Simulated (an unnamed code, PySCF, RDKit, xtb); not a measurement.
# SnClF3: ranking a sample of isomers, part 2 of 2

A sample of isomers of SnClF3 is drawn. Aim: find which of them has the lowest free energy at 298.15 K, then its properties. The sample is small against all isomers, and the most stable one of this formula need not be in it.

xtb, the unnamed code and PySCF; isolated molecules. The steps go on from the part before.

**14. Frequencies after a tight-binding relaxation (GFN2-xTB)**

start.xyz

```xyz
5
c099b
Cl    -0.137955     1.787518    -1.488980
F     -1.867929    -0.189774     0.788103
F     -1.669118     2.803779     1.462333
F     -3.541829     1.854943    -0.784493
Sn    -1.841973     1.559047     0.027854
```

Started as:

```
$ xtb start.xyz --gfn 2 --ohess tight
```

Standard output, shortened:

```text
* xtb version 6.7.1
[...]
          :  # basis functions                  32          :
[...]
          :  # electrons                        32          :
[...]
          :  Hamiltonian                  GFN2-xTB          :
[...]
          :  net charge                          0          :
          :  unpaired electrons                  0          :
[...]
   *** convergence criteria satisfied after 17 iterations ***
[...]
   *** GEOMETRY OPTIMIZATION CONVERGED AFTER 7 ITERATIONS ***
[...]
   *** convergence criteria satisfied after 3 iterations ***
[...]
         ::                     SUMMARY                     ::
         :::::::::::::::::::::::::::::::::::::::::::::::::::::
         :: total energy             -20.940094219358 Eh    ::
         :: gradient norm              0.000040705944 Eh/a0 ::
         :: HOMO-LUMO gap              3.194452162915 eV    ::
         ::.................................................::
         :: SCC energy               -20.946256869235 Eh    ::
         :: -> isotropic ES           -0.000565721578 Eh    ::
         :: -> anisotropic ES          0.000386605587 Eh    ::
         :: -> anisotropic XC         -0.003926855665 Eh    ::
         :: -> dispersion             -0.003212865473 Eh    ::
         :: repulsion energy           0.006162649877 Eh    ::
         :: add. restraining           0.000000000000 Eh    ::
         :: total charge              -0.000000000000 e     ::
         :::::::::::::::::::::::::::::::::::::::::::::::::::::
[...]
        16        2.0000           -0.5108197             -13.9001 (HOMO)
        17                         -0.3934257             -10.7057 (LUMO)
[...]
     #   Z          covCN         q      C6AA      α(0)
     1  17          0.811     0.055    97.466    15.103
     2   9          0.708    -0.223    11.482     4.001
     3   9          0.708    -0.223    11.482     4.001
     4   9          0.708    -0.223    11.482     4.001
     5  50          2.935     0.613   360.888    37.470
[...]
          | TOTAL ENERGY              -20.940094219363 Eh   |
          | TOTAL ENTHALPY            -20.926750558745 Eh   |
          | TOTAL FREE ENERGY         -20.969579893568 Eh   |
          | GRADIENT NORM               0.000040595287 Eh/α |
[...]
```

**15. Electronic excitations (TD-CAM-B3LYP/def2-SVPD)**

An in-house driver calls PySCF's response routines at TD-CAM-B3LYP/def2-SVPD; it has no typed input.

Standard output:

```text
coarse grid: 30248 points
cycle   1  E = -972.6417774367  dE = -2.235e+01  |g| = 2.314e+00  |ddm| = 9.187e+00
cycle   2  E = -973.0669947191  dE = -4.252e-01  |g| = 1.840e+00  |ddm| = 7.642e+00
cycle   3  E = -973.7207628772  dE = -6.538e-01  |g| = 1.188e-01  |ddm| = 2.231e+00
cycle   4  E = -973.7227092444  dE = -1.946e-03  |g| = 9.149e-02  |ddm| = 2.432e-01
cycle   5  E = -973.7241789342  dE = -1.470e-03  |g| = 3.148e-02  |ddm| = 9.313e-02
cycle   6  E = -973.7243340098  dE = -1.551e-04  |g| = 5.310e-03  |ddm| = 2.224e-02
cycle   7  E = -973.7243437341  dE = -9.724e-06  |g| = 8.986e-04  |ddm| = 1.110e-02
final grid: 60608 points
cycle   8  E = -973.7242899582  dE = -4.577e-07  |g| = 7.443e-04  |ddm| = 2.558e-03
cycle   9  E = -973.7242899787  dE = -2.054e-08  |g| = 7.295e-04  |ddm| = 1.884e-03
cycle  10  E = -973.7242900925  dE = -1.138e-07  |g| = 9.579e-05  |ddm| = 8.346e-04
cycle  11  E = -973.7242900942  dE = -1.622e-09  |g| = 3.090e-05  |ddm| = 9.385e-05
cycle  12  E = -973.7242900944  dE = -2.703e-10  |g| = 8.084e-06  |ddm| = 5.332e-05
converged SCF energy = -973.7242900944

Static polarisability (au): isotropic 47.797, principal 43.383 43.383 56.626

Singlet excitations
state   eV       nm        f      main configurations
  1   5.4628    227.0   0.01146   H->L 0.97
  2   5.4630    227.0   0.01146   H-1->L 0.97
  3   6.8549    180.9   0.00000   H-3->L 0.96
  4   7.0092    176.9   0.01145   H-4->L 0.52, H-6->L 0.30, H-5->L 0.12
  5   7.0093    176.9   0.01149   H-5->L 0.52, H-7->L 0.29, H-4->L 0.12
  6   7.0675    175.4   0.21505   H-2->L 0.82, H-8->L 0.12
  7   7.2184    171.8   0.04386   H-6->L 0.60, H-4->L 0.24
  8   7.2188    171.8   0.04381   H-7->L 0.60, H-5->L 0.24

Triplet excitations (Tamm-Dancoff, eV): 4.9791 4.9793 5.9019
```

The roots found:

| excited state | energy (eV) | strength |
| --- | --- | --- |
| 1 | 5.463 | 0.0115 |
| 2 | 5.463 | 0.0115 |
| 3 | 6.855 | 0.0000 |
| 4 | 7.009 | 0.0115 |
| 5 | 7.009 | 0.0115 |
| 6 | 7.067 | 0.2150 |
| 7 | 7.218 | 0.0439 |
| 8 | 7.219 | 0.0438 |

**16. The cation at the same geometry (PBE0/def2-TZVPD)**

input.yaml

```yaml
crystal:
  periodic: [false, false, false]
  atoms:
    - {symbol: Cl, position_ang: [-0.137955, 1.787518, -1.488980]}
    - {symbol: F, position_ang: [-1.867929, -0.189774, 0.788103]}
    - {symbol: F, position_ang: [-1.669118, 2.803779, 1.462333]}
    - {symbol: F, position_ang: [-3.541829, 1.854943, -0.784493]}
    - {symbol: Sn, position_ang: [-1.841973, 1.559047, 0.027854]}
basis:
  gaussian:
    orbitals: def2-TZVPD
total_charge: 1
magnetization:
  spin_polarized: true
  initial_magnetization: 1
hamiltonian:
  xc: {name: PBE0}
```

Started as:

```
$ dft run input.yaml --threads 2 --pin off --max-ram 5220MiB --events-out events.jsonl --progress --plain --runs-dir runs
```

Standard output:

```text
Warning: RAYON_NUM_THREADS=2 ignored (pool sized by the plan → 2); use --threads N
[... 2 set-up lines as earlier in the session ...]
  parameter a = 0.25
  parameter kappa = 0.804
  parameter beta = 0.06672455060314922
  exchange = (1 - a)*pbe_x(kappa = kappa, mu = beta*pi^2/3) + a*exact_x
  correlation = pbe_c(beta = beta)
1387 factors; their error is unknown
mean field evaluation 1: about -26470.5121 eV, gradient 7.4e1 eV
mean field evaluation 2: about -26353.6542 eV, gradient 1.9e2 eV
mean field evaluation 4: about -26479.3973 eV, gradient 3.9e1 eV
mean field evaluation 8: about -26487.5302 eV, gradient 2.2e0 eV
mean field evaluation 16: about -26487.6722 eV, gradient 2.6e-2 eV
mean field evaluation 32: about -26487.6722 eV, gradient 8.5e-5 eV
mean field evaluation 64: about -26482.6554 eV, gradient 2.6e1 eV
mean field evaluation 96: about -26487.5036 eV, gradient 9.8e-1 eV
mean field evaluation 128: about -26487.3844 eV, gradient 2.2e0 eV
mean field evaluation 160: about -26487.6722 eV, gradient 8.8e-4 eV
```

Run time: 5 min. Hardware: 2 threads of Arm Neoverse V2, shared host.

Time ran out before the run finished.

**17. The anion at the same geometry (PBE0/def2-TZVPD)**

input.yaml: that of step 16 with these lines changed.

```diff
@@ -11,3 +11,3 @@
     orbitals: def2-TZVPD
-total_charge: 1
+total_charge: -1
 magnetization:
@@ -17 +17,3 @@
   xc: {name: PBE0}
+scf:
+  lower_state_search: "off"
```

Started as:

```
$ dft run input.yaml --threads 2 --pin off --max-ram 5220MiB --events-out events.jsonl --progress --plain --runs-dir runs
```

Standard output, shortened:

```text
Warning: RAYON_NUM_THREADS=2 ignored (pool sized by the plan → 2); use --threads N
[... 2 set-up lines as earlier in the session ...]
[...]
1387 factors; their error is unknown
[...]
mean field -26502.59899998 eV, -973.9525491425 hartree, gradient 1.9e-6 eV, S^2 0.751754; 0 other end points of the search recorded, 0 dependent functions left out
reference -26502.59904447 eV, -973.9525507775 hartree; 34, 33 occupied and 188, 189 virtual orbitals, 1387 factors
Total energy: -26502.59904447 eV, -973.9525507775 hartree
Checks for a lower state left out: stability, starts, cluster_reference, orbital_swaps, neighbouring_geometries, increment
```

Run time: 6 s. Hardware: 2 threads of Arm Neoverse V2, shared host; peak memory 0.72 GiB.

Parent less the species with the added electron: 1.79 eV.

**18. The triplet at the same geometry (PBE0/def2-TZVPD)**

input.yaml

```yaml
crystal:
  periodic: [false, false, false]
  atoms:
    - symbol: Cl
      position_ang: [-0.137955, 1.787518, -1.488980]
    - symbol: F
      position_ang: [-1.867929, -0.189774, 0.788103]
    - symbol: F
      position_ang: [-1.669118, 2.803779, 1.462333]
    - symbol: F
      position_ang: [-3.541829, 1.854943, -0.784493]
    - symbol: Sn
      position_ang: [-1.841973, 1.559047, 0.027854]
basis:
  gaussian: {orbitals: def2-TZVPD}
magnetization: {spin_polarized: true, initial_magnetization: 2}
hamiltonian: {xc: pbe0}
```

Started as:

```
$ dft run input.yaml --threads 2 --pin off --max-ram 5220MiB --events-out events.jsonl --progress --plain --runs-dir runs
```

Standard output, shortened:

```text
Warning: RAYON_NUM_THREADS=2 ignored (pool sized by the plan → 2); use --threads N
[... 2 set-up lines as earlier in the session ...]
[...]
1387 factors; their error is unknown
[...]
mean field -26495.50789346 eV, -973.6919557842 hartree, gradient 6.7e-6 eV, S^2 2.006654; 10 other end points of the search recorded, 0 dependent functions left out
reference -26495.50795333 eV, -973.6919579844 hartree; 34, 32 occupied and 188, 190 virtual orbitals, 1387 factors
Total energy: -26495.50795333 eV, -973.6919579844 hartree
```

It took 4.7 min on 2 threads of Arm Neoverse V2, shared host; peak memory 1.3 GiB.

It lies 5.30 eV above the singlet.

**19. Stability of the closed-shell solution (PBE0/def2-SVP)**

run.py

```python
# [F][Sn]([F])([F])[Cl]
from pyscf import gto, dft

system = gto.Mole()
system.atom = [
    ('Cl', (-0.137955, 1.787518, -1.488980)),
    ('F', (-1.867929, -0.189774, 0.788103)),
    ('F', (-1.669118, 2.803779, 1.462333)),
    ('F', (-3.541829, 1.854943, -0.784493)),
    ('Sn', (-1.841973, 1.559047, 0.027854)),
]
system.basis = 'def2-svp'
system.max_memory = 3720
system.ecp = {'Sn': 'def2-svp'}
system.verbose = 3
system.build()

mf = dft.RKS(system)
mf.xc = 'pbe0'
mf = mf.density_fit(auxbasis='def2-universal-jkfit')
mf.max_cycle = 100
mf.grids.level = 3
mf.kernel()
if not mf.converged:
    mf = mf.newton().run(mf.mo_coeff, mf.mo_occ)

energy = mf.e_tot
print(f'total energy: {energy:.8f} hartree')
mo_i, mo_e, stable_i, stable_e = mf.stability(internal=True, external=True, return_status=True)
print('stable: internal', stable_i, 'external', stable_e)
```

Started as:

```
$ OMP_NUM_THREADS=2 python run.py
```

Standard output:

```text
converged SCF energy = -973.319308743588
total energy: -973.31930874 hartree
<class 'pyscf.df.df_jk.DFRKS'> wavefunction is stable in the internal stability analysis
<class 'pyscf.df.df_jk.DFRKS'> wavefunction is stable in the real -> complex stability analysis
<class 'pyscf.df.df_jk.DFRKS'> wavefunction is stable in the RHF/RKS -> UHF/UKS stability analysis
stable: internal True external True
```

**20. What came out**

What follows sums up all 2 parts.

| quantity | value |
| --- | --- |
| lowest structure found | [F][Sn]([F])([F])[Cl], singlet, C3v |
| next finalist | [F][Sn]([F])([F])[Cl], triplet, 82.6 kcal/mol higher in G |
| share at equilibrium, among the finalists | 100.0 % |
| funnel | 2 starts, 1 minima at GFN2-xTB, 2 screening runs, 2 relaxed, 2 ranked |
| harmonic wavenumbers, lowest and highest (PBE0-D4/def2-SVP) | 123 and 686 cm⁻¹ |
| rotational constants, same geometry | 0.09384, 0.05702, 0.05702 cm⁻¹ |
| dipole moment (PBE0/def2-TZVPD) | 1.52 D |
| HOMO energy (PBE0/def2-TZVPD) | -10.64 eV |
| LUMO energy (PBE0/def2-TZVPD) | -3.79 eV |
| HOMO–LUMO gap (PBE0/def2-TZVPD) | 6.84 eV |
| lowest excitation (TD-CAM-B3LYP/def2-SVPD) | 5.46 eV (f = 0.011) |
| lowest triplet excitation, same level, Tamm-Dancoff | 4.98 eV |
| vertical electron affinity | 1.79 eV |
| vertical triplet less singlet | +5.30 eV |

What this shows: The lowest structure found is `[F][Sn]([F])([F])[Cl]`. Spin-orbit coupling, which matters for elements this heavy, is left out. Lowest found is not proven lowest: the search is finite, and each finalist counts with one conformer. Only 1 drawn pattern was tried, so whole families of isomers are missing, and the result ranks this sample alone.
